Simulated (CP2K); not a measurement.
# C2F2N2Si (SMILES N#C[Si](F)(F)C#N): PM3

What is the vertical ionisation energy of C2F2N2Si at PM3? 

The results are computed with CP2K 2026.2.

3 further runs of the same task are left out: 1 that didn't finish, 2 set aside as unsound or not needed.

### Step 1. The structure to begin with

C2F2N2Si: 7 atoms, total charge 0, spin state singlet. SMILES: `N#C[Si](F)(F)C#N`. The shape is that of a GFN2-xTB optimisation.

Bond lengths: N1–C2 1.143 Å, C2–Si3 1.857 Å, Si3–F4 1.587 Å, Si3–F5 1.587 Å, Si3–C6 1.857 Å, C6–N7 1.143 Å. Angles: N1–C2–Si3 179.1°, C2–Si3–F4 110.4°, C2–Si3–F5 110.5°, C2–Si3–C6 110.2°, F4–Si3–F5 104.7°, F4–Si3–C6 110.4°, F5–Si3–C6 110.5°, Si3–C6–N7 179.1°.

### Step 2. Energy and gradient at PM3

Input file run.inp:

```
&FORCE_EVAL
    METHOD QUICKSTEP
    &DFT
        &QS
            METHOD PM3
            EPS_DEFAULT 1.0E-10
            &SE
                &COULOMB
                    CUTOFF [angstrom] 50
                    RC_RANGE [angstrom] 0
                &END COULOMB
                &EXCHANGE
                    CUTOFF [angstrom] 50
                    RC_RANGE [angstrom] 0
                &END EXCHANGE
            &END SE
        &END QS
        &POISSON
            PERIODIC NONE
            POISSON_SOLVER ANALYTIC
        &END POISSON
        &SCF
            SCF_GUESS ATOMIC
            EPS_SCF 1.0E-06
            MAX_SCF 80
            ADDED_MOS 4
            &DIAGONALIZATION
                ALGORITHM STANDARD
            &END DIAGONALIZATION
            &MIXING
                METHOD DIRECT_P_MIXING
                ALPHA 0.4
            &END MIXING
        &END SCF
        &PRINT
            &MOMENTS
                PERIODIC F
                REFERENCE COM
                MAX_MOMENT 1
            &END MOMENTS
            &MO ON
                ENERGIES T
                OCCUPATION_NUMBERS T
                NDIGITS 6
                &EACH
                    QS_SCF 0
                &END EACH
                ADD_LAST NUMERIC
            &END MO
            &HIRSHFELD OFF
            &END HIRSHFELD
        &END PRINT
    &END DFT
    &SUBSYS
        &CELL
            ABC 14.4 16.8 15.4
            PERIODIC NONE
        &END CELL
        &COORD
            N      8.259000     6.009060     9.407575
            C      7.977040     6.767750     8.601125
            Si     7.523480     8.021350     7.308645
            F      6.018140     7.819860     6.846975
            F      8.381860     7.798290     5.992425
            C      7.773190     9.740130     7.965285
            N      7.931230    10.790940     8.385395
        &END COORD
    &END SUBSYS
    &PRINT
        &FORCES ON
        &END FORCES
    &END PRINT
&END FORCE_EVAL

&GLOBAL
    PROJECT run
    RUN_TYPE ENERGY_FORCE
    PRINT_LEVEL MEDIUM
&END GLOBAL
```

Command:

```bash
OMP_NUM_THREADS=1 cp2k.psmp -i run.inp -o run.out
```

The log of the run:

```text
CP2K| version string:                                       CP2K version 2026.2
[...]
 GLOBAL| Method name                                                        CP2K
[...]
 GLOBAL| Run type                                                   ENERGY_FORCE
[...]
                             - Atoms:                                          7
[...]
                             - Spherical basis functions:                     28
[...]
 Number of electrons:                                                         36
[...]
     1 P_Mix/Diag. 0.40E+00    0.0     0.94851565       -49.1795059279 -4.92E+01
[...]
    15 DIIS/Diag.  0.29E-06    0.0     0.00000099       -55.7786272145 -5.79E-11
  *** SCF run converged in    15 steps ***
  Core-core repulsion energy [eV]:                           2554.78475126249077
  Core Hamiltonian energy [eV]:                             -2558.41566676463344
  Two-electron integral energy [eV]:                        -3028.36544124519514
  Electronic energy [eV]:                                   -4072.59838738723101
  Total energy [eV]:                                        -1517.81363612474001
  Atomic reference energy [eV]:                              1511.46973676877565
  Heat of formation [kcal/mol]:                              -146.29380612980108
[...]
 SE_DIPOLE| Moment [Debye]          0.67844044       0.45658411       1.91654522
 SE_DIPOLE| Derivative [a.u.]       0.00000000       0.00000000       0.00000000
 ENERGY| Total FORCE_EVAL ( QS ) energy [hartree]            -55.778627214472799
 FORCES| Atomic forces [hartree/bohr]
 FORCES|   Atom     x               y               z               |f|
 FORCES|      1  1.02729187E-02 -2.81491738E-02  2.93441375E-02   4.19402819E-02
 FORCES|      2 -1.50827155E-02  4.43412208E-02 -4.33139832E-02   6.37944614E-02
 FORCES|      3  2.68190664E-03  1.97733791E-03  8.29650250E-03   8.94060637E-03
 FORCES|      4  5.15542065E-03  1.34235721E-03  4.73173752E-03   7.12528069E-03
 FORCES|      5 -7.98189145E-04  1.44574669E-03  6.95713343E-03   7.15045418E-03
 FORCES|      6 -7.87987784E-03 -5.94708165E-02 -2.09733103E-02   6.35511623E-02
 FORCES|      7  5.65053644E-03  3.85133277E-02  1.49577825E-02   4.17006023E-02
 FORCES| Sum     7.49400542E-16  1.06165077E-15  4.71844785E-16
 FORCES| Total atomic force                                       1.38251258E-15
[...]
```

Wall time 0.4 s (1 thread of Arm Neoverse N1, shared host); peak memory 0.14 GiB.

### Step 3. The doublet cation

Input file mol.inp:

```
&GLOBAL
   PROJECT mol
   RUN_TYPE ENERGY_FORCE
   PRINT_LEVEL MEDIUM
&END

&FORCE_EVAL
   METHOD QUICKSTEP
   &DFT
      CHARGE 1
      MULTIPLICITY 2
      LSD T
      &QS
         METHOD PM3
         EPS_DEFAULT 1.0E-10
         &SE
            &COULOMB
               CUTOFF [angstrom] 50
               RC_RANGE [angstrom] 0
            &END
            &EXCHANGE
               CUTOFF [angstrom] 50
               RC_RANGE [angstrom] 0
            &END
         &END
      &END
      &POISSON
         PERIODIC NONE
         POISSON_SOLVER ANALYTIC
      &END
      &SCF
         SCF_GUESS ATOMIC
         EPS_SCF 1.0E-06
         MAX_SCF 80
         ADDED_MOS 2
         &DIAGONALIZATION
            ALGORITHM STANDARD
         &END
         &MIXING
            METHOD DIRECT_P_MIXING
            ALPHA 0.4
         &END
      &END
      &PRINT
         &MOMENTS
            PERIODIC F
            REFERENCE COM
            MAX_MOMENT 1
         &END
         &MO ON
            ENERGIES T
            OCCUPATION_NUMBERS T
            NDIGITS 6
            &EACH
               QS_SCF 0
            &END
            ADD_LAST NUMERIC
         &END
         &HIRSHFELD OFF
         &END
      &END
   &END
   &SUBSYS
      &CELL
         ABC 14.4 16.8 15.4
         PERIODIC NONE
      &END
      &COORD
         N      8.259000     6.009060     9.407575
         C      7.977040     6.767750     8.601125
         Si     7.523480     8.021350     7.308645
         F      6.018140     7.819860     6.846975
         F      8.381860     7.798290     5.992425
         C      7.773190     9.740130     7.965285
         N      7.931230    10.790940     8.385395
      &END
   &END
   &PRINT
      &FORCES ON
      &END
   &END
&END
```

Command:

```bash
OMP_NUM_THREADS=1 cp2k.psmp mol.inp > mol.out
```

The log of the run:

```text
CP2K| version string:                                       CP2K version 2026.2
[...]
 GLOBAL| Method name                                                        CP2K
[...]
 GLOBAL| Run type                                                   ENERGY_FORCE
[...]
                             - Atoms:                                          7
[...]
                             - Spherical basis functions:                     28
[...]
 Number of electrons:                                                         18
[...]
     1 P_Mix/Diag. 0.40E+00    0.0     0.47396261       -48.6891251350 -4.87E+01
[...]
    47 DIIS/Diag.  0.21E-06    0.0     0.00000096       -55.3319001208 -1.60E-12
  *** SCF run converged in    47 steps ***
  Core-core repulsion energy [eV]:                           2554.78475126249077
  Core Hamiltonian energy [eV]:                             -2512.80353914206262
  Two-electron integral energy [eV]:                        -3095.27757163959404
  Electronic energy [eV]:                                   -4060.44232496185987
  Total energy [eV]:                                        -1505.65757369936910
  Atomic reference energy [eV]:                              1511.46973676877565
  Heat of formation [kcal/mol]:                               134.03167508815284
[...]
 SE_DIPOLE| Moment [Debye]         -1.32571575      -0.86677843      -3.63694505
 SE_DIPOLE| Derivative [a.u.]       0.00000000       0.00000000       0.00000000
 ENERGY| Total FORCE_EVAL ( QS ) energy [hartree]            -55.331900120787196
 FORCES| Atomic forces [hartree/bohr]
 FORCES|   Atom     x               y               z               |f|
 FORCES|      1  8.28925803E-03 -2.47665012E-02  2.37298706E-02   3.52873651E-02
 FORCES|      2 -9.50108340E-03  3.81663397E-02 -2.75851160E-02   4.80403861E-02
 FORCES|      3 -9.22146049E-03 -5.88988028E-03 -2.46852431E-02   2.70016157E-02
 FORCES|      4  1.33541458E-02  3.06924623E-03  1.01806141E-02   1.70703950E-02
 FORCES|      5 -3.60681501E-03  3.26756163E-03  1.63783429E-02   1.70861402E-02
 FORCES|      6 -3.59780225E-03 -4.67695232E-02 -9.28259159E-03   4.78173503E-02
 FORCES|      7  4.28375737E-03  3.29227572E-02  1.12641232E-02   3.50590786E-02
 FORCES| Sum     1.38777878E-16  4.92661467E-16  4.44089210E-16
 FORCES| Total atomic force                                       6.77635482E-16
[...]
```

Wall time 0.52 s (1 thread of Arm Neoverse N1, shared host); peak memory 0.14 GiB.

### Step 4. Results

Level: PM3.

| quantity | value |
| --- | --- |
| singlet C2F2N2Si: total energy | -55.77863 Eh |
| singlet C2F2N2Si: dipole moment | 2.08 D |
| singlet C2F2N2Si: HOMO energy | -12.33 eV |
| singlet C2F2N2Si: LUMO energy | -0.81 eV |
| singlet C2F2N2Si: HOMO–LUMO gap | 11.53 eV |
| singlet C2F2N2Si: heat of formation at this unrelaxed shape | -146.3 kcal/mol |
| singlet C2F2N2Si: largest force on an atom | 3.280 eV/Å |
| doublet cation: total energy | -55.33190 Eh |
| doublet cation: HOMO energy (highest over α and β) | -14.91 eV |
| doublet cation: LUMO energy (lowest over α and β) | -11.98 eV |
| doublet cation: heat of formation at this unrelaxed shape | 134.0 kcal/mol |
| doublet cation: largest force on an atom | 2.470 eV/Å |
| vertical ionisation energy (to the doublet cation) | 12.156 eV |

In words: The vertical ionisation energy comes to 12.16 eV (280 kcal/mol). The largest force (singlet C2F2N2Si) is 3.28 eV/Å: the shape isn't a stationary point for this species at this level.
